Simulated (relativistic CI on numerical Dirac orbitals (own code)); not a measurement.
# Ds XCIV (Ds⁹³⁺): levels and lines

The task is the spectrum of Ds⁹³⁺: levels, purity of their labels, lifetimes and lines; further runs change one setting each.

Method: Dirac-Coulomb-Breit CI, KLI orbitals optimised for each configuration, model QED (radiative potential, 1s self-energy scaled to tabulated hydrogen-like ionisation energies). Code: relativistic CI on numerical Dirac orbitals (own code) version 4.

**1. What is computed**

| Item | Value |
| --- | --- |
| ion | Ds⁹³⁺ (Ds XCIV) |
| nuclear charge | 110 |
| electrons | 17 |
| isotope | A = 282 |
| first configuration typed | [Ne] 3s2 3p5 |

The outer shells:

first configuration typed
```
[Ne] core
3s [↑↓]
3p [↑↓][↑↓][↑ ]
```

**2. The main run**

Settings of the run:

```ini
atom Ds  Z=110  charge=93  electrons=17
nucleus A=282  rms_radius_fm=6.0522
hamiltonian dirac-coulomb  breit=on  qed=on  c_scale=1
orbitals kli  potential=per-configuration
slater_scale 1
correlation none
mixing on
configurations
  [Ne] 3s2 3p5
  [Ne] 3s2 3p4 3d
  [Ne] 3s 3p6
  [Ne] 3s 3p5 3d
  [Ne] 3s 3p4 3d2
  [Ne] 3p6 3d
  [Ne] 3s2 3p4 4s
  [Ne] 3s2 3p3 3d 4p
  [Ne] 3s2 3p4 4p
  [Ne] 3s 3p4 3d 4s
  [Ne] 3s2 3p4 4d
  [Ne] 3p6 4s
  [Ne] 3s2 3p4 4f
  [Ne] 3s 3p5 4s
  [Ne] 3p6 4p
  [Ne] 3s 3p5 4p
  [Ne] 3p5 3d 4p
  [Ne] 3s 3p5 4d
  [Ne] 3s2 3p4 5s
  [Ne] 3s2 3p3 4s 4p
  [Ne] 3s 3p5 4f
  [Ne] 3s2 3p4 5p
  [Ne] 3s2 3p4 5d
  [Ne] 3s2 3p4 5f
  [Ne] 3s2 3p4 5g
  [Ne] 3s 3p4 4s2
  [Ne] 3s2 3p4 6s
  [Ne] 3s2 3p4 6p
  [Ne] 3s2 3p3 3d2
  [Ne] 3s2 3p2 3d3
  [Ne] 3s 3p3 3d3
  [Ne] 3s2 3p2 3d2 4s
  [Ne] 3s2 3p2 3d2 4p
  [Ne] 3s2 3p2 3d2 4d
  [Ne] 3p5 3d2
  [Ne] 3p4 3d3
  [Ne] 3p4 3d2 4s
  [Ne] 3p4 3d2 4p
  [Ne] 3p4 3d2 4d
  [Ne] 3s2 3p3 3d 4s
  [Ne] 3s 3p3 3d2 4s
  [Ne] 3s2 3p2 3d 4s2
  [Ne] 3s2 3p2 3d 4s 4p
  [Ne] 3s2 3p2 3d 4s 4d
  [Ne] 3p5 3d 4s
  [Ne] 3p4 3d 4s2
  [Ne] 3p4 3d 4s 4p
  [Ne] 3p4 3d 4s 4d
  [Ne] 3s2 3p3 4s2
  [Ne] 3s 3p3 3d 4s2
  [Ne] 3s2 3p2 4s2 4p
  [Ne] 3s2 3p2 4s2 4d
  [Ne] 3s2 3p3 4p2
  [Ne] 3s2 3p2 3d 4p2
  [Ne] 3s 3p3 3d 4p2
  [Ne] 3s2 3p2 4s 4p2
  [Ne] 3s2 3p2 4p3
  [Ne] 3s2 3p2 4p2 4d
end
```

The run is started by

```
python run_levels.py task.json out
```

The settings of every run stand in task.json; they run in order.

From the run's result record (rounded, not every field):

```text
{
  "status": "converged",
  "levels [i, E_cm, J2, conf, term, w_term, jj, w_jj, g, tau_s, A_per_gI_MHz, B_per_Q_MHz]": [
    [0, 0, 3, "3s2 3p5", "2P*", 0.9971, "3p3/2^3", 0.9971, 1.301, "-", 8.971e+05, -2.044e+06],
    [1, 3205605.6, 3, "3s2 3p4 3d", "2D", 0.3445, "3p3/2^2 3d3/2", 0.9983, 1.153, 1.254e-10, 7.877e+05, -1.171e+06],
    [2, 3298250.6, 5, "3s2 3p4 3d", "4D", 0.3075, "3p3/2^2 3d3/2", 0.9956, 1.117, 4.133e-11, 7.42e+05, -3.771e+04],
    [3, 3305520.3, 7, "3s2 3p4 3d", "2F", 0.3813, "3p3/2^2 3d3/2", 0.9986, 1.074, 0.05273, 7.212e+05, 4.069e+05],
    [4, 3311312.6, 1, "3s2 3p4 3d", "4P", 0.534, "3p3/2^2 3d3/2", 0.9975, 1.796, 1.492e-11, 1.312e+06, "-"],
    [5, 3596193.3, 3, "3s2 3p4 3d", "2D", 0.6526, "3p3/2^2 3d3/2", 0.9968, 0.8058, 7.898e-11, 5.164e+05, 1.332e+06],
    [6, 6613231.9, 3, "3s2 3p3 3d2", "4F*", 0.2714, "3p3/2 3d3/2^2", 0.9983, 0.8824, 2.118e-11, 5.889e+05, -1.187e+06],
    [7, 6701272.9, 7, "3s2 3p3 3d2", "2G*", 0.2721, "3p3/2 3d3/2^2", 0.9972, 1.001, 2.927e-11, 6.624e+05, 2.005e+06],
    [8, 6701702.9, 5, "3s2 3p3 3d2", "2F*", 0.2477, "3p3/2 3d3/2^2", 0.9962, 0.9602, 1.411e-11, 6.396e+05, -3.214e+05],
    [9, 6713479.8, 1, "3s2 3p3 3d2", "4D*", 0.4777, "3p3/2 3d3/2^2", 0.998, 0.2157, 8.757e-12, 9.549e+04, "-"],
    [10, 7073761.3, 3, "3s2 3p3 3d2", "2P*", 0.2433, "3p3/2 3d3/2^2", 0.9957, 1.301, 1.482e-11, 8.723e+05, 1.996e+06],
    [11, 7170273.8, 7, "3s2 3p4 3d", "2F", 0.4946, "3p3/2^2 3d5/2", 0.9987, 1.225, 1.601e-09, 4.734e+05, 1.579e+05],
    [12, 7184230, 9, "3s2 3p4 3d", "4F", 0.6693, "3p3/2^2 3d5/2", 0.9989, 1.229, 1.627e-09, 4.975e+05, 4.156e+05],
    [13, 7331777.7, 1, "3s2 3p4 3d", "2P", 0.6452, "3p3/2^2 3d5/2", 0.9971, 1.04, 7.558e-13, -7.598e+05, "-"],
    [14, 7592021.8, 5, "3s2 3p4 3d", "2D", 0.5669, "3p3/2^2 3d5/2", 0.9982, 1.184, 2.123e-10, 2.498e+05, 2.44e+06],
    [15, 7684607.9, 3, "3s2 3p4 3d", "2P", 0.455, "3p3/2^2 3d5/2", 0.9965, 1.188, 2.16e-13, 2.728e+05, -3.784e+04],
    [16, 7736820.5, 5, "3s2 3p4 3d", "2D", 0.6445, "3p3/2^2 3d5/2", 0.994, 1.189, 1.537e-13, 3.569e+05, -2.056e+06],
    [17, 10252925, 3, "3s2 3p2 3d3", "4F", 0.3228, "3p1/2^2 3d3/2^3", 0.9981, 0.7487, 6.58e-12, 4.869e+05, -3.718e+05],
    [18, 10520245, 9, "3s2 3p3 3d2", "4G*", 0.332, "3p3/2 3d3/2 3d5/2", 0.9991, 1.146, 3.386e-11, 4.545e+05, 1.71e+06],
    [19, 10595679, 7, "3s2 3p3 3d2", "4F*", 0.2186, "3p3/2 3d3/2 3d5/2", 0.9988, 1.186, 2.589e-12, 4.244e+05, 5.46e+05],
    [20, 10751598, 11, "3s2 3p3 3d2", "2H*", 0.4359, "3p3/2 3d3/2 3d5/2", 0.9965, 1.105, 6.585e-11, 4.572e+05, 2.696e+06],
    [21, 10761294, 5, "3s2 3p3 3d2", "2F*", 0.2387, "3p3/2 3d3/2 3d5/2", 0.9985, 1.13, 5.013e-13, 3.645e+05, -5.054e+05],
    [22, 10762124, 3, "3s2 3p3 3d2", "4D*", 0.335, "3p3/2 3d3/2 3d5/2", 0.9973, 1.056, 4.518e-13, 9.468e+04, 8.585e+04],
    [23, 10769838, 1, "3s2 3p3 3d2", "4P*", 0.3963, "3p3/2 3d3/2 3d5/2", 0.998, 1.561, 4.796e-13, -2.726e+05, "-"],
    [24, 10775659, 5, "3s2 3p3 3d2", "4D*", 0.2734, "3p3/2 3d3/2 3d5/2", 0.9986, 1.323, 1.486e-12, 3.545e+05, 9.221e+05],
    [25, 10834952, 7, "3s2 3p3 3d2", "2F*", 0.3163, "3p3/2 3d3/2 3d5/2", 0.9978, 1.067, 5.408e-13, 4.126e+05, 5.044e+04],
    [26, 10997420, 7, "3s2 3p3 3d2", "2G*", 0.2437, "3p3/2 3d3/2 3d5/2", 0.9939, 1.095, 1.909e-13, 3.651e+05, -6.148e+05],
    [27, 11000312, 5, "3s2 3p3 3d2", "2D*", 0.255, "3p3/2 3d3/2 3d5/2", 0.9949, 1.161, 2.028e-13, 4.366e+05, 1.409e+04],
    [28, 11059397, 3, "3s2 3p3 3d2", "2P*", 0.2261, "3p3/2 3d3/2 3d5/2", 0.9959, 1.318, 1.892e-13, 2.999e+05, -7.419e+05],
    [29, 11060441, 9, "3s2 3p3 3d2", "2G*", 0.393, "3p3/2 3d3/2 3d5/2", 0.9989, 1.059, 1.773e-13, 4.216e+05, 5.693e+04],
    [30, 11184496, 3, "3s2 3p3 3d2", "2D*", 0.2685, "3p3/2 3d3/2 3d5/2", 0.9959, 1.04, 2.541e-13, 4.864e+05, 2.323e+05],
    [31, 11253433, 5, "3s2 3p3 3d2", "2F*", 0.4758, "3p3/2 3d3/2 3d5/2", 0.9984, 0.9194, 2.555e-13, 1.471e+05, 1.048e+06],
    [32, 11300527, 1, "3s2 3p3 3d2", "2P*", 0.4916, "3p3/2 3d3/2 3d5/2", 0.9967, 0.6526, 2.59e-13, 1.322e+06, "-"],
    [33, 14245922, 5, "3s2 3p2 3d3", "4F", 0.331, "3p1/2^2 3d3/2^2 3d5/2", 0.9981, 1.043, 3.027e-13, 2.667e+05, -2.191e+05],
    [34, 14328986, 3, "3s2 3p2 3d3", "4P", 0.186, "3p1/2^2 3d3/2^2 3d5/2", 0.9982, 1.122, 2.898e-13, 2.115e+05, -3.126e+04],
    [35, 14350938, 9, "3s2 3p2 3d3", "2H", 0.2782, "3p1/2^2 3d3/2^2 3d5/2", 0.9991, 0.9954, 2.84e-13, 3.106e+05, 3.045e+05],
    [36, 14378503, 7, "3s2 3p2 3d3", "2G", 0.2637, "3p1/2^2 3d3/2^2 3d5/2", 0.9976, 1.004, 2.822e-13, 3.013e+05, 1.331e+05],
    [37, 14403519, 1, "3s2 3p2 3d3", "4P", 0.3109, "3p1/2^2 3d3/2^2 3d5/2", 0.9988, 1.734, 2.827e-13, -2.497e+05, "-"],
    [38, 14635509, 11, "3s2 3p3 3d2", "4G*", 0.4494, "3p3/2 3d5/2^2", 0.9963, 1.199, 5.35e-13, 3.736e+05, 2.31e+06],
    [39, 14773724, 5, "3s2 3p2 3d3", "2D", 0.2587, "3p1/2^2 3d3/2^2 3d5/2", 0.9969, 1.166, 2.718e-13, 1.827e+05, 5.521e+05],
    [40, 14785914, 5, "3s2 3p3 3d2", "2D*", 0.3134, "3p3/2 3d5/2^2", 0.9971, 1.193, 3.497e-13, 2.816e+05, -6.086e+04],
    [41, 14817399, 7, "3s2 3p3 3d2", "2F*", 0.3192, "3p3/2 3d5/2^2", 0.9976, 1.211, 4.18e-13, 4.01e+05, 1.01e+06],
    [42, 14860231, 9, "3s2 3p3 3d2", "4F*", 0.419, "3p3/2 3d5/2^2", 0.998, 1.193, 1.775e-13, 3.022e+05, -6.617e+05],
    [43, 15051867, 1, "3s2 3p3 3d2", "2P*", 0.4827, "3p3/2 3d5/2^2", 0.9962, 0.9937, 1.486e-13, -5.357e+05, "-"],
    [44, 15244336, 7, "3s2 3p3 3d2", "2F*", 0.3517, "3p3/2 3d5/2^2", 0.9954, 1.17, 1.065e-13, 2.514e+05, -7.172e+05],
    "... 355 more rows left out ..."
  ],
  "lines, the strongest and those to the lowest levels [upper, lower, type, S_au, A_per_s, branching]": [
    [11, 2, "M1", 2.426, 4.748e+08, 0.7603],
    [14, 2, "M1", 0.2781, 9.897e+07, 0.02101],
    [57, 0, "M1", 1.103, 1.463e+11, 0.4498],
    [57, 0, "E2", 0.0001225, 3.094e+10, 0.09515],
    [63, 2, "M1", 1.557, 1.014e+11, 0.3636],
    [64, 1, "E2", 5.624e-05, 3.581e+09, 0.02451],
    [64, 2, "M1", 0.3138, 1.032e+10, 0.07061],
    [64, 2, "E2", 0.0001188, 7.404e+09, 0.05068],
    [87, 3, "E1", 0.05364, 2.215e+14, 0.9099],
    [93, 3, "E1", 0.04947, 2.787e+14, 0.8141],
    [126, 7, "E1", 0.05651, 2.281e+14, 0.998],
    [145, 12, "E1", 0.04416, 1.188e+14, 0.9987],
    [148, 7, "E1", 0.046, 2.628e+14, 0.7275],
    [158, 11, "E1", 0.03884, 2.156e+14, 0.9952],
    [160, 12, "E1", 0.056, 2.349e+14, 0.9784],
    [167, 16, "E1", 0.04011, 1.645e+14, 0.728],
    [254, 20, "E1", 0.1051, 2.917e+14, 0.8782],
    [259, 25, "E1", 0.04184, 1.75e+14, 0.606],
    [260, 20, "E1", 0.07697, 2.607e+14, 0.9373],
    [272, 29, "E1", 0.06631, 2.212e+14, 0.7433],
    [279, 29, "E1", 0.06397, 2.712e+14, 0.8022],
    [285, 31, "E1", 0.03919, 2.194e+14, 0.6243],
    [315, 35, "E1", 0.05563, 1.381e+14, 0.9806],
    [317, 36, "E1", 0.04496, 1.338e+14, 0.9099],
    [326, 35, "E1", 0.04148, 1.269e+14, 0.8748],
    [379, 38, "E1", 0.05995, 1.392e+14, 0.9831],
    [386, 38, "E1", 0.03867, 1.057e+14, 0.8517],
    [399, 38, "E1", 0.06035, 2.032e+14, 0.8598]
  ],
  "n_levels_all": 10106,
  "total_energy [Ha]": -32484.869345,
  "configurations [conf, odd, states, E_av_cm, breit_Ha, qed_Ha, corr_Ha]": [
    ["3s2 3p5", 1, 6, 7.22134e+06, 60.24, 52.09, "-"],
    ["3s2 3p4 3d", 0, 150, 2.01081e+07, 59.54, 51.89, "-"],
    ["3s 3p6", 0, 2, 2.47898e+07, 60.31, 51.41, "-"],
    ["3s 3p5 3d", 1, 120, 3.7538e+07, 59.6, 51.21, "-"],
    ["3s 3p4 3d2", 0, 1350, 5.04037e+07, 58.92, 51, "-"],
    ["3p6 3d", 0, 10, 5.52903e+07, 59.71, 50.53, "-"],
    ["3s2 3p4 4s", 0, 30, 5.96351e+07, 59.47, 52.22, "-"],
    ["3s2 3p3 3d 4p", 0, 1200, 7.94031e+07, 58.8, 51.76, "-"],
    ["3s2 3p4 4p", 1, 90, 6.65145e+07, 59.5, 51.97, "-"],
    ["3s 3p4 3d 4s", 0, 600, 8.98838e+07, 58.83, 51.34, "-"],
    ["3s2 3p4 4d", 0, 150, 7.17556e+07, 59.24, 51.89, "-"],
    ["3p6 4s", 0, 2, 9.49666e+07, 59.64, 50.86, "-"],
    ["3s2 3p4 4f", 1, 210, 7.38979e+07, 59.08, 51.88, "-"],
    ["3s 3p5 4s", 1, 24, 7.71392e+07, 59.54, 51.54, "-"],
    "... 44 more rows left out ..."
  ],
  "radial 3s2 3p5 [Ha, bohr]": {"<r^-3>(3p)": 21958.0, "<r^1>(3p)": 0.10969, "<r^2>(3p)": 0.014164, "<r^4>(3p)": 0.00031728, "zeta(3p)": 65.164},
  "radial 3s2 3p4 3d [Ha, bohr]": {"<r^-3>(3p)": 21958.0, "<r^1>(3p)": 0.1097, "<r^2>(3p)": 0.014169, "<r^4>(3p)": 0.00031748, "F2(3p,3p)": 3.8854, "zeta(3p)": 65.171, "<r^-3>(3d)": 3296.1, "<r^1>(3d)": 0.10137, "<r^2>(3d)": 0.011881, "<r^4>(3d)": 0.00023485, "F2(3p,3d)": 3.9961, "G1(3p,3d)": 4.2207, "G3(3p,3d)": 2.8102, "zeta(3d)": 7.1922},
  "ionisation_energy [eV]": 15043.4
}
```

It took 13 s on 1 thread of Arm Neoverse V2, shared host.

The same levels in spectroscopic notation (° marks odd parity):

```csv
level,energy (eV),LS purity (%),jj purity (%),radiative lifetime (s)
3p5 2P°3/2,0.00,100,100,-
3p4 3d [3p3/2^2 3d3/2] J=3/2,397.44,34,100,1.3e-10
3p4 3d [3p3/2^2 3d3/2] J=5/2,408.93,31,100,4.1e-11
3p4 3d [3p3/2^2 3d3/2] J=7/2,409.83,38,100,0.053
3p4 3d [3p3/2^2 3d3/2] J=1/2,410.55,53,100,1.5e-11
3p4 3d [3p3/2^2 3d3/2] J=3/2 (ii),445.87,65,100,7.9e-11
3p3 3d2 [3p3/2 3d3/2^2] J=3/2°,819.94,27,100,2.1e-11
3p3 3d2 [3p3/2 3d3/2^2] J=7/2°,830.85,27,100,2.9e-11
3p3 3d2 [3p3/2 3d3/2^2] J=5/2°,830.91,25,100,1.4e-11
3p3 3d2 [3p3/2 3d3/2^2] J=1/2°,832.37,48,100,8.8e-12
3p3 3d2 [3p3/2 3d3/2^2] J=3/2° (ii),877.03,24,100,1.5e-11
3p4 3d [3p3/2^2 3d5/2] J=7/2,889.00,49,100,1.6e-09
3p4 3d [3p3/2^2 3d5/2] J=9/2,890.73,67,100,1.6e-09
3p4 3d [3p3/2^2 3d5/2] J=1/2,909.02,65,100,7.6e-13
```

Where the configurations lie:

```csv
configuration,levels among the lowest 60,parity,lowest (eV),highest (eV)
3p5,2,odd,0.00,2655.96
3p4 3d,11,even,397.44,959.24
3p3 3d2,29,odd,819.94,1917.00
3p2 3d3,18,even,1271.20,2822.13
```

The strongest allowed lines among the lowest 400 of 10106 levels, ranked by gA:

```csv
upper,lower,wavelength (nm),A (1/s)
3p2 3d3 [3p1/2 3p3/2 3d3/2^2 3d5/2] J=11/2 (iii),3p3 3d2 [3p3/2 3d3/2 3d5/2] J=11/2°,0.3933,2.92e+14
3p2 3d3 [3p1/2 3p3/2 3d3/2^2 3d5/2] J=9/2 (vi),3p3 3d2 [3p3/2 3d3/2 3d5/2] J=11/2°,0.3911,2.61e+14
3p2 3d3 [3p1/2 3p3/2 3d3/2^2 3d5/2] J=9/2 (vii),3p3 3d2 [3p3/2 3d3/2 3d5/2] J=9/2° (ii),0.3931,2.21e+14
3p2 3d3 [3p1/2 3p3/2 3d3/2^2 3d5/2] J=7/2 (viii),3p3 3d2 [3p3/2 3d3/2 3d5/2] J=9/2° (ii),0.3909,2.71e+14
3p2 3d3 [3p1/2 3p3/2 3d3/2 3d5/2^2] J=9/2 (ix),3p3 3d2 [3p3/2 3d5/2^2] J=11/2°,0.3919,2.03e+14
3p2 3d3 [3p1/2 3p3/2 3d3/2 3d5/2^2] J=13/2 (iii),3p3 3d2 [3p3/2 3d5/2^2] J=11/2°,0.3965,1.39e+14
3p3 3d2 [3p1/2 3p3/2^2 3d3/2 3d5/2] J=7/2° (viii),3p4 3d [3p3/2^2 3d5/2] J=9/2,0.3923,2.35e+14
3p2 3d3 [3p1/2 3p3/2 3d3/2^3] J=7/2,3p3 3d2 [3p3/2 3d3/2^2] J=7/2°,0.3974,2.28e+14
3p3 3d2 [3p1/2 3p3/2^2 3d3/2^2] J=7/2° (ii),3p4 3d [3p3/2^2 3d3/2] J=7/2,0.3944,2.21e+14
3p3 3d2 [3p1/2 3p3/2^2 3d3/2^2] J=5/2° (iv),3p4 3d [3p3/2^2 3d3/2] J=7/2,0.3914,2.79e+14
```

[end of part 1 of 2]
